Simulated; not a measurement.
# BaNa2: structure types compared, part 2 of 3

Which of 2 starting structures gives the lowest energy for BaNa2? Each is relaxed alike.

DFT PBE, scalar-relativistic, plane waves, PAW. The steps go on from the part before.

**4. Variant: mp_grid.shift [0.5, 0.5, 0.5], dr2_threshold 1.0e-11**

input.yaml

```yaml
crystal:
  lattice:
    - [0.0, 5.0260469046, 5.0260469046]
    - [5.0260469046, 0.0, 5.0260469046]
    - [5.0260469046, 5.0260469046, 0.0]
  atoms:
    - { symbol: Na, position: [0.625, 0.625, 0.625] }
    - { symbol: Na, position: [0.125, 0.625, 0.625] }
    - { symbol: Na, position: [0.625, 0.625, 0.125] }
    - { symbol: Na, position: [0.625, 0.125, 0.625] }
    - { symbol: Ba, position: [0.0, 0.0, 0.0] }
    - { symbol: Ba, position: [0.25, 0.25, 0.25] }
basis:
  ecutwfc: 420
kpoints:
  mp_grid: { grid: [8, 8, 8], shift: [0.5, 0.5, 0.5] }
hamiltonian:
  xc: pbe
scf:
  occupations: { method: gaussian, width: 0.1 }
  convergence: { dr2_threshold: 1.0e-11 }
output:
  forces: true
  eigenvalues: true
  stress: true
relax:
  adjacent_minimum: "off"
  f_tol: 0.01
  max_steps: 80
  cell: { stress_tol: 0.05 }
```

Run with:

```
$ dft run input.yaml --threads 1 --pin off --max-ram 2560MiB --backend cpu --events-out ev --progress --plain --runs-dir out
```

The log of the run, cut to the lines that bear on the results:

```text
Warning: crystal.symmetry: narrowed to the stabiliser of the k-point mesh — unitary ops 48 → 12; excluded 36 operations that carry a point of the 8×8×8 mesh (shift [0.5, 0.5, 0.5]) off the mesh (the run samples exactly the mesh kpoints.mp_grid names, as under crystal.symmetry.detect: [...]
Warning: RAYON_NUM_THREADS=1 ignored (pool sized by the plan → 1); use --threads N
[...]
Pseudopotentials: kind: paw
Pseudopotential: Na, paw, valence charge 9, recommended cutoff 420 eV (normal), Na.paw
Pseudopotential: Ba, paw, valence charge 10, recommended cutoff 420 eV (normal), Ba.paw
[...]
  cell:  # Å, volume = 273.0701 Å³
    - [-0.0038176181985796094, 5.147390376421342, 5.147390376421342]
    - [5.147390376421342, -0.0038176181985796276, 5.147390376421342]
    - [5.147390376421342, 5.147390376421342, -0.003817618198579618]
  atoms:
    - { symbol: Na, position: [0.625, 0.625, 0.6250000000000002] }
    - { symbol: Na, position: [0.125, 0.625, 0.625] }
    - { symbol: Na, position: [0.625, 0.625, 0.125] }
    - { symbol: Na, position: [0.625, 0.125, 0.625] }
    - { symbol: Ba, position: [-2.132257628439411e-5, -2.1322576284394127e-5, -2.1322576284394117e-5] }
    - { symbol: Ba, position: [0.2500213225762844, 0.2500213225762844, 0.25002132257628434] }
```

It took 2.2 min on 1 thread of Intel Xeon Platinum 8488C (Sapphire Rapids), shared host; peak memory 0.77 GiB.

| run | ending | energy change | pressure (GPa) | gap (eV) | force (eV/Å) | cycles | time |
| --- | --- | --- | --- | --- | --- | --- | --- |
| step 3 | converged | 0 | 0.0 | 0.00 | 0.00 | - | 61 s |
| variant | converged | +0.2 meV/atom | 0.0 | 0.00 | 0.00 | - | 2.2 min |

Changing the k-point mesh and convergence setting moves the energy by +0.2 meV/atom, and the final volume goes from 273.41 to 273.07 Å³. The energy is not variational in the mesh, so the sign tells nothing. The relaxations can also end on different shapes, since the mesh sets the symmetry kept.

**5. Relaxation repeated (candidate A)**

input.yaml

```yaml
crystal:
  lattice:
    - [0.0, 5.151459158, 5.151459158]
    - [5.151459158, 0.0, 5.151459158]
    - [5.151459158, 5.151459158, 0.0]
  atoms:
    - { symbol: Na, position: [0.625, 0.625, 0.625] }
    - { symbol: Na, position: [0.125, 0.625, 0.625] }
    - { symbol: Na, position: [0.625, 0.625, 0.125] }
    - { symbol: Na, position: [0.625, 0.125, 0.625] }
    - { symbol: Ba, position: [0.0, 0.0, 0.0] }
    - { symbol: Ba, position: [0.25, 0.25, 0.25] }
basis:
  ecutwfc: 420
kpoints:
  mp_grid: { grid: [6, 6, 6] }
hamiltonian:
  xc: pbe
scf:
  occupations: { method: gaussian, width: 0.1 }
output:
  forces: true
  stress: true
  eigenvalues: true
relax:
  adjacent_minimum: "off"
  f_tol: 0.01
  max_steps: 80
  cell: { stress_tol: 0.05 }
```

Run with:

```
$ dft run input.yaml --threads 1 --pin off --max-ram 2560MiB --backend cpu --events-out ev --progress --plain --runs-dir out
```

The log of the run, cut to the lines that bear on the results:

```text
Warning: RAYON_NUM_THREADS=1 ignored (pool sized by the plan → 1); use --threads N
[...]
[... 4 set-up lines as earlier in the session ...]
[...]
Crystal: 6 atoms, lattice volume = 273.414 Å³
[...]
  cell:  # Å, volume = 273.4140 Å³
    - [0.0, 5.151459158, 5.151459158]
    - [5.151459158, 0.0, 5.151459158]
    - [5.151459158, 5.151459158, 0.0]
  atoms:
    - { symbol: Na, position: [0.625, 0.625, 0.625] }
    - { symbol: Na, position: [0.1250000000000001, 0.625, 0.625] }
    - { symbol: Na, position: [0.625, 0.625, 0.1250000000000001] }
    - { symbol: Na, position: [0.625, 0.1250000000000001, 0.625] }
    - { symbol: Ba, position: [0.0, 0.0, 0.0] }
    - { symbol: Ba, position: [0.25, 0.25, 0.25] }
```

It took 23 s on 1 thread of Intel Xeon Platinum 8488C (Sapphire Rapids), shared host; peak memory 0.56 GiB.

The steps of the relaxation:

| step | energy from step 1 (eV/cell) | largest force component (eV/Å) | pressure (GPa) | volume (Å³) |
| --- | --- | --- | --- | --- |
| 1 | 0.0000 | 0.0000 | 0.01 | 273.41 |
| 2 | 0.0000 | 0.0000 | 0.01 | 273.41 |

Step 1 is the start. Step 2 repeats the geometry before it on a plane-wave basis chosen anew for that cell, so its energy need not be comparable with the rows above.

Lengths and angles in the start's conventional setting:

|  | before | after | change |
| --- | --- | --- | --- |
| a (Å) | 10.303 | 10.303 | 0.0 % |
| b (Å) | 10.303 | 10.303 | 0.0 % |
| c (Å) | 10.303 | 10.303 | 0.0 % |
| volume (Å³/atom) | 45.57 | 45.57 | 0.0 % |
| shortest distance (Å) | 3.643 | 3.643 | 0.0 % |
| space group (0.01 Å) | Fd-3m | Fd-3m | same |

Forces and stress were held to the start's 48 operations: a distortion of lower symmetry was not tested.

**6. Changed: pseudopotentials.kind nc, dispersion d3bj, dr2_threshold 1.0e-11, ecutwfc left out**

input.yaml, as its differences from that of step 5:

```diff
@@ -12,4 +12,2 @@
     - { symbol: Ba, position: [0.25, 0.25, 0.25] }
-basis:
-  ecutwfc: 420
 kpoints:
@@ -18,12 +16,10 @@
   xc: pbe
+  pseudopotentials: { kind: nc }
+  dispersion: d3bj
 scf:
   occupations: { method: gaussian, width: 0.1 }
+  convergence: { dr2_threshold: 1.0e-11 }
 output:
   forces: true
+  eigenvalues: true
   stress: true
-  eigenvalues: true
-relax:
-  adjacent_minimum: "off"
-  f_tol: 0.01
-  max_steps: 80
-  cell: { stress_tol: 0.05 }
```

Run with:

```
$ dft run input.yaml --threads 1 --pin off --max-ram 2560MiB --backend cpu --events-out ev --progress --plain --runs-dir out
```

The log of the run, cut to the lines that bear on the results:

```text
Warning: RAYON_NUM_THREADS=1 ignored (pool sized by the plan → 1); use --threads N
[...]
Pseudopotentials: kind: nc
Pseudopotential: Na, nc, valence charge 9, recommended cutoff 1197.300995 eV (normal), Na.nc.paw
Pseudopotential: Ba, nc, valence charge 10, recommended cutoff 770 eV (normal), Ba.nc.paw
[... 1 set-up line as earlier in the session ...]
[...]
Crystal: 6 atoms, lattice volume = 273.414 Å³
[...]
  atom   3  Na     0.00000000    -0.00000000     0.00000000
  atom   4  Na     0.00000000    -0.00000000     0.00000000
  atom   5  Ba    -0.00000000    -0.00000000     0.00000000
  atom   6  Ba     0.00000000    -0.00000000    -0.00000000
[...]
--- Stress (GPa, compression-positive) ---
       -0.544987       0.000000       0.000000
       -0.000000      -0.544987      -0.000000
       -0.000000       0.000000      -0.544987
  P = ⅓ Tr σ = -0.5450 GPa (-5.450 kbar)
--- Band table (eV; the first three rows and the last of 16) ---
[...]
```

It took 55 s on 1 thread of Intel Xeon Platinum 8488C (Sapphire Rapids), shared host; peak memory 1.2 GiB.

| run | ending | energy change | pressure (GPa) | gap (eV) | force (eV/Å) | cycles | time |
| --- | --- | --- | --- | --- | --- | --- | --- |
| step 5 | converged | - | 0.0 | 0.00 | 0.00 | - | 23 s |
| variant | converged | not comparable | -0.5 | 0.00 | 0.00 | 11 | 55 s |

After a change of potentials the difference of the totals has no physical meaning; the pressure goes from 0.0 to -0.5 GPa. The dispersion term and cutoff changed too.

**7. Candidate B: fluorite type (Fm-3m, No. 225)**

It takes space group Fm-3m (No. 225, cubic). Conventional cell: a = 7.939 Å, b = 7.939 Å, c = 7.939 Å, α = 90.00°, β = 90.00°, γ = 90.00°. Na (site symmetry -43m) is surrounded by 4 Ba at 3.44 Å. Ba (site symmetry m-3m) is surrounded by 8 Na at 3.44 Å.

```xyz
3
Lattice="0.0000 3.9693 3.9693 3.9693 0.0000 3.9693 3.9693 3.9693 0.0000" Properties=species:S:1:pos:R:3 pbc="T T T"
Na    1.9846    1.9846    1.9846
Na    5.9539    5.9539    5.9539
Ba    0.0000    0.0000    0.0000
```

**8. A first look at the start (candidate B)**

input.yaml

```yaml
crystal:
  lattice:
    - [0.0, 3.9692895663, 3.9692895663]
    - [3.9692895663, 0.0, 3.9692895663]
    - [3.9692895663, 3.9692895663, 0.0]
  atoms:
    - { symbol: Na, position: [0.25, 0.25, 0.25] }
    - { symbol: Na, position: [0.75, 0.75, 0.75] }
    - { symbol: Ba, position: [0.0, 0.0, 0.0] }
basis:
  ecutwfc: 420
kpoints:
  mp_grid: { grid: [4, 4, 4] }
hamiltonian:
  xc: pbe
scf:
  occupations: { method: gaussian, width: 0.1 }
  lower_state_search: "off"
output:
  forces: true
  stress: true
  eigenvalues: true
```

Run with:

```
$ dft run input.yaml --threads 1 --pin off --max-ram 2560MiB --backend cpu --events-out ev --progress --plain --runs-dir out
```

The log of the run, cut to the lines that bear on the results:

```text
Warning: RAYON_NUM_THREADS=1 ignored (pool sized by the plan → 1); use --threads N
[...]
[... 4 set-up lines as earlier in the session ...]
[...]
Crystal: 3 atoms, lattice volume = 125.074 Å³
[...]
  atom   3  Ba    -0.00000000     0.00000000    -0.00000000
[...]
--- Stress (GPa, compression-positive) ---
        3.670574       0.000000       0.000000
       -0.000000       3.670574      -0.000000
        0.000000      -0.000000       3.670574
  P = ⅓ Tr σ = 3.6706 GPa (36.706 kbar)
--- Band table (eV; the first three rows and the last of 8) ---
  k-point 0: bands = ["-48.7316", "-48.7308", "-25.0214", "-20.6703", "-20.6703", "-20.6703", "-20.6616", "-20.6616", "-20.6616", "-10.2320", "-10.2320", "-10.2320", "1.0788", "4.6931", "4.6931", "4.6931", "5.8130", "5.8130"]
[...]
```

It took 1.3 s on 1 thread of Intel Xeon Platinum 8488C (Sapphire Rapids), shared host; peak memory 0.37 GiB.

Read-out: pressure 3.7 GPa, largest force 0.00 eV/Å, gap on this mesh none (metal). The gap decides the next run's mesh: 10×10×10 points.

(Part 2 of 3 ends here.)
